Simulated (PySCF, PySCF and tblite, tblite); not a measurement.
# 5-bromopyrimidine (C4H3BrN2): thermal averages from dynamics, part 3 of 4

PySCF and tblite. Atoms count from 0. Earlier steps stand in the parts before.

### Step 18. Shieldings, MD frame at 10029 fs, 350 K: PBE/pcSseg-1 in tetrahydrofuran

The job: settings as JSON, then the geometry in Å.

```
{"job": {"kind": "nmr", "xc": "PBE", "basis": "pcSseg-1", "pop": false, "solvent": "tetrahydrofuran"}, "charge": 0, "multiplicity": 1}
Br     3.258077    -0.805556     2.503935
C      2.774091    -1.739375     0.982940
C      3.195058    -3.059489     0.783827
N      2.718583    -3.786512    -0.229562
C      1.882414    -3.271538    -1.116545
N      1.519996    -1.964216    -1.039144
C      1.994990    -1.264343    -0.088572
H      3.830244    -3.494511     1.512056
H      1.587810    -3.929000    -1.856580
H      1.685899    -0.175565    -0.003012
```

The program printed:

```text
coarse grid: 45712 points
cycle   1  E = -2836.8273734900  dE = -4.677e-02  |g| = 9.101e-01  |ddm| = 3.476e+00
cycle   2  E = -2836.7663247988  dE =  6.105e-02  |g| = 8.369e-01  |ddm| = 1.410e+00
cycle   3  E = -2836.8360819834  dE = -6.976e-02  |g| = 4.154e-01  |ddm| = 1.221e+00
cycle   4  E = -2836.8714194593  dE = -3.534e-02  |g| = 1.099e-01  |ddm| = 4.084e-01
cycle   5  E = -2836.8733183770  dE = -1.899e-03  |g| = 4.108e-02  |ddm| = 1.251e-01
cycle   6  E = -2836.8737449773  dE = -4.266e-04  |g| = 1.192e-02  |ddm| = 4.470e-02
cycle   7  E = -2836.8737797753  dE = -3.480e-05  |g| = 2.273e-03  |ddm| = 1.330e-02
cycle   8  E = -2836.8737810996  dE = -1.324e-06  |g| = 8.753e-04  |ddm| = 3.017e-03
final grid: 96008 points
cycle   9  E = -2836.8737799356  dE =  3.621e-07  |g| = 1.585e-03  |ddm| = 2.592e-03
cycle  10  E = -2836.8737782611  dE =  1.674e-06  |g| = 3.147e-03  |ddm| = 3.442e-03
cycle  11  E = -2836.8737804686  dE = -2.208e-06  |g| = 3.069e-04  |ddm| = 2.419e-03
cycle  12  E = -2836.8737804872  dE = -1.861e-08  |g| = 7.304e-05  |ddm| = 3.079e-04
cycle  13  E = -2836.8737804884  dE = -1.256e-09  |g| = 1.117e-05  |ddm| = 7.277e-05
cycle  14  E = -2836.8737804885  dE = -2.183e-11  |g| = 5.894e-06  |ddm| = 1.349e-05
converged SCF energy = -2836.8737804885

GIAO shielding tensors (ppm)
atom      isotropic    diamagn.    paramagn.     s11        s22        s33       span
  0 Br    2035.209    3122.146   -1086.937   1613.331   1769.635   2722.662   1109.331
  1 C       30.380     258.526    -228.147    -73.272     47.687    116.724    189.996
  2 C       18.173     243.512    -225.339    -89.527     18.308    125.737    215.264
  3 N      -76.811     332.760    -409.571   -325.428   -163.013    258.009    583.437
  4 C       23.583     251.916    -228.334    -70.195     12.342    128.601    198.796
  5 N      -60.382     327.145    -387.528   -299.662   -136.625    255.140    554.803
  6 C       23.932     255.600    -231.669    -67.885     16.905    122.775    190.660
  7 H       22.749      27.480      -4.730     18.302     19.460     30.485     12.184
  8 H       22.732      29.547      -6.815     19.193     22.786     26.217      7.024
  9 H       22.136      32.197     -10.061     16.322     21.102     28.983     12.661
```

Run time: 13 s. Hardware: 1 thread of AMD EPYC 7B13, shared host; peak memory 0.66 GiB.

Key values: HOMO -5.81 eV, LUMO -2.40 eV; dipole 1.39 D.

### Step 19. Shieldings, MD frame at 11743.5 fs, 350 K: PBE/pcSseg-1 in tetrahydrofuran

The job: settings as JSON, then the geometry in Å.

```
{"job": {"kind": "nmr", "xc": "PBE", "basis": "pcSseg-1", "pop": false, "solvent": "tetrahydrofuran"}, "charge": 0, "multiplicity": 1}
Br     1.171561    -0.429022     2.187231
C      2.289194    -1.555348     1.178349
C      3.530750    -1.075674     0.859024
N      4.402619    -1.779899     0.140664
C      3.970199    -2.948161    -0.366845
N      2.774508    -3.509607    -0.158670
C      1.957863    -2.823512     0.647598
H      3.941454    -0.097117     1.126177
H      4.737620    -3.502531    -0.880562
H      0.990013    -3.325174     0.848827
```

The program printed:

```text
coarse grid: 45712 points
cycle   1  E = -2836.8434680357  dE = -1.573e-01  |g| = 8.969e-01  |ddm| = 3.453e+00
cycle   2  E = -2836.7868958655  dE =  5.657e-02  |g| = 8.060e-01  |ddm| = 1.284e+00
cycle   3  E = -2836.8417837816  dE = -5.489e-02  |g| = 4.448e-01  |ddm| = 1.138e+00
cycle   4  E = -2836.8830895135  dE = -4.131e-02  |g| = 1.108e-01  |ddm| = 4.139e-01
cycle   5  E = -2836.8850314786  dE = -1.942e-03  |g| = 3.999e-02  |ddm| = 1.263e-01
cycle   6  E = -2836.8854336166  dE = -4.021e-04  |g| = 1.197e-02  |ddm| = 4.420e-02
cycle   7  E = -2836.8854668508  dE = -3.323e-05  |g| = 2.434e-03  |ddm| = 1.295e-02
cycle   8  E = -2836.8854683649  dE = -1.514e-06  |g| = 8.902e-04  |ddm| = 3.258e-03
final grid: 96008 points
cycle   9  E = -2836.8854512374  dE =  5.999e-07  |g| = 1.845e-03  |ddm| = 2.704e-03
cycle  10  E = -2836.8854473202  dE =  3.917e-06  |g| = 4.439e-03  |ddm| = 5.281e-03
cycle  11  E = -2836.8854519874  dE = -4.667e-06  |g| = 4.524e-04  |ddm| = 3.938e-03
cycle  12  E = -2836.8854520302  dE = -4.279e-08  |g| = 7.564e-05  |ddm| = 3.906e-04
cycle  13  E = -2836.8854520315  dE = -1.352e-09  |g| = 8.943e-06  |ddm| = 7.434e-05
cycle  14  E = -2836.8854520315  dE = -2.274e-12  |g| = 5.768e-06  |ddm| = 1.154e-05
converged SCF energy = -2836.8854520315

GIAO shielding tensors (ppm)
atom      isotropic    diamagn.    paramagn.     s11        s22        s33       span
  0 Br    1984.324    3124.811   -1140.487   1541.029   1627.714   2784.229   1243.200
  1 C       41.154     257.070    -215.917    -46.302     51.180    118.583    164.884
  2 C       17.729     247.116    -229.388    -82.429     13.225    122.390    204.819
  3 N      -79.175     333.672    -412.847   -303.492   -179.916    245.883    549.375
  4 C       16.544     249.290    -232.746    -78.054      5.257    122.430    200.484
  5 N      -71.306     330.426    -401.733   -296.043   -169.889    252.013    548.056
  6 C       16.685     249.451    -232.767    -79.601      1.408    128.247    207.847
  7 H       22.278      29.512      -7.234     16.839     21.033     28.962     12.123
  8 H       22.246      24.493      -2.247     18.167     23.016     25.556      7.389
  9 H       22.249      30.190      -7.941     17.470     21.082     28.194     10.724
```

It took 13 s on 1 thread of AMD EPYC 7B13, shared host; peak memory 0.69 GiB.

In short: HOMO -6.21 eV, LUMO -2.55 eV; dipole 1.33 D.

### Step 20. Langevin dynamics, 500 K

The job: settings as JSON, then the geometry in Å.

```
{"job": {"dt": 1.5, "steps": 8000, "equilibration": 400, "friction": 0.005, "h_mass": 4.0, "temperature": 500, "xc": "GFN2-xTB", "basis": "xTB", "kind": "md"}, "charge": 0, "multiplicity": 1}
Br     2.911453     0.412698     0.174315
C      1.039910     0.148254     0.057550
C      0.157134     1.222113     0.030004
N     -1.145601     1.028923    -0.054386
C     -1.570830    -0.220422    -0.111096
N     -0.813956    -1.302784    -0.089168
C      0.491343    -1.127834    -0.004798
H      0.499607     2.247426     0.076317
H     -2.639225    -0.371429    -0.181784
H      1.105696    -2.018328     0.012933
```

The program printed:

```text
t/fs     T/K   E - E0/eV
     0.0    281.4    -0.0000
   525.0    534.5     0.7083
  1050.0    624.5     0.5657
  1575.0    495.6     0.5835
  2100.0    518.1     0.4130
  2625.0    595.8     0.6152
  3150.0    564.9     0.7709
  3675.0    503.8     0.5627
  4200.0    469.5     0.5343
  4725.0    453.1     0.5419
  5250.0    461.0     0.4026
  5775.0    540.7     0.2711
  6300.0    646.1     0.8920
  6825.0    314.4     0.5098
  7350.0    442.5     0.4758
  7875.0    475.5     0.3564
  8400.0    522.7     0.3174
  8925.0    488.5     0.5198
  9450.0    326.6     0.5039
  9975.0    500.8     0.5138
 10500.0    629.3     0.2683
 11025.0    372.9     0.2933
 11550.0    362.6     0.3983
 12075.0    264.2     0.4214
 12600.0    472.9     0.7122
```

### Step 21. Shieldings, MD frame at 1456.5 fs, 500 K: PBE/pcSseg-1 in tetrahydrofuran

The job: settings as JSON, then the geometry in Å.

```
{"job": {"kind": "nmr", "xc": "PBE", "basis": "pcSseg-1", "pop": false, "solvent": "tetrahydrofuran"}, "charge": 0, "multiplicity": 1}
Br     0.345256     1.986121     1.117465
C     -1.266166     1.849159    -0.011124
C     -2.294068     2.709249     0.221307
N     -3.443211     2.591986    -0.357462
C     -3.506673     1.770423    -1.410583
N     -2.539948     1.099983    -1.899116
C     -1.400948     1.105569    -1.236308
H     -2.200393     3.485023     1.008877
H     -4.428242     1.678368    -1.785934
H     -0.471295     0.573567    -1.612377
```

The program printed:

```text
coarse grid: 45712 points
cycle   1  E = -2836.8169284691  dE = -3.208e-02  |g| = 9.098e-01  |ddm| = 3.397e+00
cycle   2  E = -2836.7290263238  dE =  8.790e-02  |g| = 8.864e-01  |ddm| = 1.397e+00
cycle   3  E = -2836.8083094343  dE = -7.928e-02  |g| = 4.876e-01  |ddm| = 1.321e+00
cycle   4  E = -2836.8617369522  dE = -5.343e-02  |g| = 1.245e-01  |ddm| = 4.753e-01
cycle   5  E = -2836.8644187662  dE = -2.682e-03  |g| = 4.705e-02  |ddm| = 1.539e-01
cycle   6  E = -2836.8649757677  dE = -5.570e-04  |g| = 1.341e-02  |ddm| = 5.142e-02
cycle   7  E = -2836.8650133511  dE = -3.758e-05  |g| = 3.076e-03  |ddm| = 1.368e-02
cycle   8  E = -2836.8650159045  dE = -2.553e-06  |g| = 7.995e-04  |ddm| = 3.770e-03
final grid: 96008 points
cycle   9  E = -2836.8650468010  dE =  2.108e-07  |g| = 1.276e-03  |ddm| = 2.597e-03
cycle  10  E = -2836.8650456818  dE =  1.119e-06  |g| = 2.440e-03  |ddm| = 2.827e-03
cycle  11  E = -2836.8650471516  dE = -1.470e-06  |g| = 3.703e-04  |ddm| = 1.993e-03
cycle  12  E = -2836.8650471820  dE = -3.043e-08  |g| = 9.552e-05  |ddm| = 3.860e-04
cycle  13  E = -2836.8650471840  dE = -1.953e-09  |g| = 9.077e-06  |ddm| = 8.250e-05
cycle  14  E = -2836.8650471840  dE = -2.456e-11  |g| = 5.210e-06  |ddm| = 1.221e-05
converged SCF energy = -2836.8650471840

GIAO shielding tensors (ppm)
atom      isotropic    diamagn.    paramagn.     s11        s22        s33       span
  0 Br    1803.892    3123.740   -1319.848   1240.659   1320.523   2850.494   1609.835
  1 C       16.662     252.624    -235.962    -75.486     41.702     83.769    159.255
  2 C       21.899     248.524    -226.625    -72.968     19.036    119.627    192.595
  3 N      -58.208     335.121    -393.329   -273.108   -146.416    244.900    518.008
  4 C       32.363     251.396    -219.033    -50.203     11.989    135.304    185.507
  5 N      -40.525     330.667    -371.191   -252.596   -122.882    253.905    506.501
  6 C       16.378     253.475    -237.096    -80.010      4.065    125.080    205.089
  7 H       22.485      27.573      -5.089     16.699     21.433     29.322     12.623
  8 H       24.043      29.106      -5.063     19.573     24.983     27.573      8.000
  9 H       22.010      30.524      -8.514     17.408     20.264     28.356     10.948
```

Wall time 12 s (1 thread of AMD EPYC 7B13, shared host); peak memory 0.69 GiB.

In short: HOMO -6.14 eV, LUMO -2.54 eV; dipole 1.01 D.

### Step 22. Shieldings, MD frame at 3171 fs, 500 K: PBE/pcSseg-1 in tetrahydrofuran

The job: settings as JSON, then the geometry in Å.

```
{"job": {"kind": "nmr", "xc": "PBE", "basis": "pcSseg-1", "pop": false, "solvent": "tetrahydrofuran"}, "charge": 0, "multiplicity": 1}
Br     1.288968     2.297203    -0.399351
C      0.137740     3.844727    -0.343081
C     -0.185239     4.354284     0.862433
N     -0.992605     5.360482     0.939846
C     -1.466160     5.904214    -0.167537
N     -1.095012     5.647869    -1.425254
C     -0.317404     4.572088    -1.443852
H      0.269291     3.979167     1.748832
H     -2.354534     6.605073    -0.151382
H      0.158837     4.266305    -2.421535
```

The program printed:

```text
coarse grid: 45712 points
cycle   1  E = -2836.8275909720  dE = -5.123e-02  |g| = 9.053e-01  |ddm| = 3.449e+00
cycle   2  E = -2836.7669485923  dE =  6.064e-02  |g| = 8.275e-01  |ddm| = 1.296e+00
cycle   3  E = -2836.8333040370  dE = -6.636e-02  |g| = 4.240e-01  |ddm| = 1.138e+00
cycle   4  E = -2836.8705450588  dE = -3.724e-02  |g| = 1.063e-01  |ddm| = 3.943e-01
cycle   5  E = -2836.8722715070  dE = -1.726e-03  |g| = 4.218e-02  |ddm| = 1.227e-01
cycle   6  E = -2836.8727118083  dE = -4.403e-04  |g| = 1.264e-02  |ddm| = 4.684e-02
cycle   7  E = -2836.8727472990  dE = -3.549e-05  |g| = 2.782e-03  |ddm| = 1.345e-02
cycle   8  E = -2836.8727490591  dE = -1.760e-06  |g| = 1.177e-03  |ddm| = 3.476e-03
final grid: 96008 points
cycle   9  E = -2836.8727637836  dE =  1.399e-06  |g| = 2.688e-03  |ddm| = 3.364e-03
cycle  10  E = -2836.8727544915  dE =  9.292e-06  |g| = 6.720e-03  |ddm| = 8.178e-03
cycle  11  E = -2836.8727654616  dE = -1.097e-05  |g| = 5.338e-04  |ddm| = 6.006e-03
cycle  12  E = -2836.8727655222  dE = -6.057e-08  |g| = 8.363e-05  |ddm| = 4.701e-04
cycle  13  E = -2836.8727655238  dE = -1.636e-09  |g| = 1.283e-05  |ddm| = 8.443e-05
cycle  14  E = -2836.8727655239  dE = -1.182e-11  |g| = 8.667e-06  |ddm| = 1.871e-05
converged SCF energy = -2836.8727655239

GIAO shielding tensors (ppm)
atom      isotropic    diamagn.    paramagn.     s11        s22        s33       span
  0 Br    1906.250    3125.851   -1219.601   1400.102   1458.932   2859.716   1459.615
  1 C       32.324     253.704    -221.381    -61.282     58.023    100.231    161.513
  2 C       28.771     248.105    -219.335    -66.707     23.206    129.813    196.521
  3 N      -45.640     332.124    -377.764   -264.644   -125.224    252.950    517.594
  4 C       17.902     253.943    -236.041    -66.337      1.186    118.859    185.196
  5 N      -63.215     341.253    -404.468   -258.584   -175.541    244.481    503.065
  6 C       17.727     251.241    -233.515    -77.105      1.639    128.646    205.752
  7 H       23.242      30.844      -7.603     17.738     21.594     30.393     12.656
  8 H       21.793      22.350      -0.557     16.962     23.237     25.181      8.220
  9 H       22.400      29.790      -7.390     17.103     20.985     29.112     12.009
```

Wall time 12 s (1 thread of AMD EPYC 7B13, shared host); peak memory 0.69 GiB.

This run: HOMO -6.32 eV, LUMO -2.43 eV; dipole 1.19 D.

### Step 23. Shieldings, MD frame at 4885.5 fs, 500 K: PBE/pcSseg-1 in tetrahydrofuran

The job: settings as JSON, then the geometry in Å.

```
{"job": {"kind": "nmr", "xc": "PBE", "basis": "pcSseg-1", "pop": false, "solvent": "tetrahydrofuran"}, "charge": 0, "multiplicity": 1}
Br     2.142972     5.632599    -1.045586
C      0.477051     6.097674    -0.283070
C      0.158102     7.480357    -0.055653
N     -1.059869     7.753799     0.382792
C     -1.851227     6.813882     0.702580
N     -1.746755     5.499744     0.569451
C     -0.557678     5.157237     0.001154
H      0.867422     8.234451    -0.369281
H     -2.688248     7.039468     1.295842
H     -0.549702     4.067900    -0.199465
```

The program printed:

```text
coarse grid: 45712 points
cycle   1  E = -2836.8267534000  dE = -1.192e-01  |g| = 9.023e-01  |ddm| = 3.420e+00
cycle   2  E = -2836.7354298698  dE =  9.132e-02  |g| = 8.838e-01  |ddm| = 1.408e+00
cycle   3  E = -2836.8065116884  dE = -7.108e-02  |g| = 5.174e-01  |ddm| = 1.359e+00
cycle   4  E = -2836.8689913204  dE = -6.248e-02  |g| = 1.194e-01  |ddm| = 5.038e-01
cycle   5  E = -2836.8713704186  dE = -2.379e-03  |g| = 4.395e-02  |ddm| = 1.432e-01
cycle   6  E = -2836.8718377859  dE = -4.674e-04  |g| = 1.382e-02  |ddm| = 4.734e-02
cycle   7  E = -2836.8718776164  dE = -3.983e-05  |g| = 3.590e-03  |ddm| = 1.480e-02
cycle   8  E = -2836.8718804524  dE = -2.836e-06  |g| = 1.770e-03  |ddm| = 4.822e-03
final grid: 96008 points
cycle   9  E = -2836.8718715188  dE =  4.411e-06  |g| = 4.450e-03  |ddm| = 5.921e-03
cycle  10  E = -2836.8718403002  dE =  3.122e-05  |g| = 1.172e-02  |ddm| = 1.468e-02
cycle  11  E = -2836.8718767133  dE = -3.641e-05  |g| = 6.162e-04  |ddm| = 1.072e-02
cycle  12  E = -2836.8718767832  dE = -6.988e-08  |g| = 1.041e-04  |ddm| = 5.305e-04
cycle  13  E = -2836.8718767855  dE = -2.227e-09  |g| = 2.223e-05  |ddm| = 9.883e-05
cycle  14  E = -2836.8718767856  dE = -1.064e-10  |g| = 1.150e-05  |ddm| = 2.951e-05
converged SCF energy = -2836.8718767856

GIAO shielding tensors (ppm)
atom      isotropic    diamagn.    paramagn.     s11        s22        s33       span
  0 Br    1974.398    3125.489   -1151.091   1498.666   1657.870   2766.656   1267.990
  1 C       25.866     254.741    -228.875    -75.109     40.095    112.612    187.722
  2 C       15.318     246.019    -230.701    -91.833     11.825    125.962    217.794
  3 N      -41.978     338.037    -380.015   -277.689   -114.282    266.037    543.726
  4 C       29.376     253.374    -223.998    -52.740     11.329    129.538    182.278
  5 N      -74.306     320.986    -395.291   -280.116   -191.866    249.064    529.180
  6 C        8.919     264.880    -255.961    -92.886     -4.677    124.319    217.205
  7 H       22.367      26.540      -4.173     18.418     19.219     29.464     11.046
  8 H       22.940      25.760      -2.821     17.631     24.473     26.714      9.083
  9 H       22.036      38.283     -16.246     17.222     21.015     27.872     10.650
```

It took 12 s on 1 thread of AMD EPYC 7B13, shared host; peak memory 0.69 GiB.

In short: HOMO -6.26 eV, LUMO -2.70 eV; dipole 1.60 D.

### Step 24. Shieldings, MD frame at 6600 fs, 500 K: PBE/pcSseg-1 in tetrahydrofuran

The job: settings as JSON, then the geometry in Å.

```
{"job": {"kind": "nmr", "xc": "PBE", "basis": "pcSseg-1", "pop": false, "solvent": "tetrahydrofuran"}, "charge": 0, "multiplicity": 1}
Br     0.153985     7.450077     0.254625
C     -0.234407     7.578030     2.170552
C      0.319706     8.427326     3.171650
N     -0.250681     8.536711     4.378694
C     -1.168310     7.625984     4.673736
N     -1.615061     6.692224     3.866972
C     -1.238136     6.688205     2.573600
H      1.179496     9.018321     2.833496
H     -1.551152     7.595150     5.662615
H     -1.617893     5.831031     1.963149
```

The program printed:

```text
coarse grid: 45712 points
cycle   1  E = -2836.8348047050  dE = -2.195e-01  |g| = 8.965e-01  |ddm| = 3.376e+00
cycle   2  E = -2836.7538300651  dE =  8.097e-02  |g| = 8.561e-01  |ddm| = 1.345e+00
cycle   3  E = -2836.8160046882  dE = -6.217e-02  |g| = 5.113e-01  |ddm| = 1.292e+00
cycle   4  E = -2836.8748045242  dE = -5.880e-02  |g| = 1.157e-01  |ddm| = 4.821e-01
cycle   5  E = -2836.8768951552  dE = -2.091e-03  |g| = 4.700e-02  |ddm| = 1.410e-01
cycle   6  E = -2836.8774673909  dE = -5.722e-04  |g| = 1.379e-02  |ddm| = 5.090e-02
cycle   7  E = -2836.8775101122  dE = -4.272e-05  |g| = 3.184e-03  |ddm| = 1.422e-02
cycle   8  E = -2836.8775125294  dE = -2.417e-06  |g| = 1.399e-03  |ddm| = 4.052e-03
final grid: 96008 points
cycle   9  E = -2836.8775107557  dE =  2.262e-06  |g| = 3.328e-03  |ddm| = 4.488e-03
cycle  10  E = -2836.8774947068  dE =  1.605e-05  |g| = 8.622e-03  |ddm| = 1.055e-02
cycle  11  E = -2836.8775134577  dE = -1.875e-05  |g| = 5.641e-04  |ddm| = 7.777e-03
cycle  12  E = -2836.8775135196  dE = -6.190e-08  |g| = 9.184e-05  |ddm| = 4.615e-04
cycle  13  E = -2836.8775135215  dE = -1.881e-09  |g| = 1.727e-05  |ddm| = 8.674e-05
cycle  14  E = -2836.8775135215  dE = -4.911e-11  |g| = 1.095e-05  |ddm| = 2.369e-05
converged SCF energy = -2836.8775135215

GIAO shielding tensors (ppm)
atom      isotropic    diamagn.    paramagn.     s11        s22        s33       span
  0 Br    1802.310    3124.227   -1321.917   1245.605   1342.227   2819.099   1573.494
  1 C       19.458     272.614    -253.157    -74.744     38.922     94.195    168.938
  2 C       17.624     248.452    -230.828    -82.422      4.617    130.678    213.100
  3 N      -69.369     345.879    -415.249   -312.561   -141.962    246.415    558.975
  4 C       24.933     256.417    -231.484    -64.507     13.997    125.310    189.817
  5 N      -79.229     329.488    -408.717   -316.124   -155.358    233.795    549.918
  6 C       11.042     260.179    -249.137    -93.368     13.246    113.249    206.617
  7 H       22.238      25.708      -3.470     18.128     19.686     28.899     10.771
  8 H       22.470      25.769      -3.299     18.020     23.778     25.612      7.592
  9 H       21.752      35.111     -13.359     16.850     19.847     28.561     11.711
```

Run time: 13 s. Hardware: 1 thread of AMD EPYC 7B13, shared host; peak memory 0.69 GiB.

This run: HOMO -6.14 eV, LUMO -2.71 eV; dipole 1.12 D.

[end of part 3 of 4]
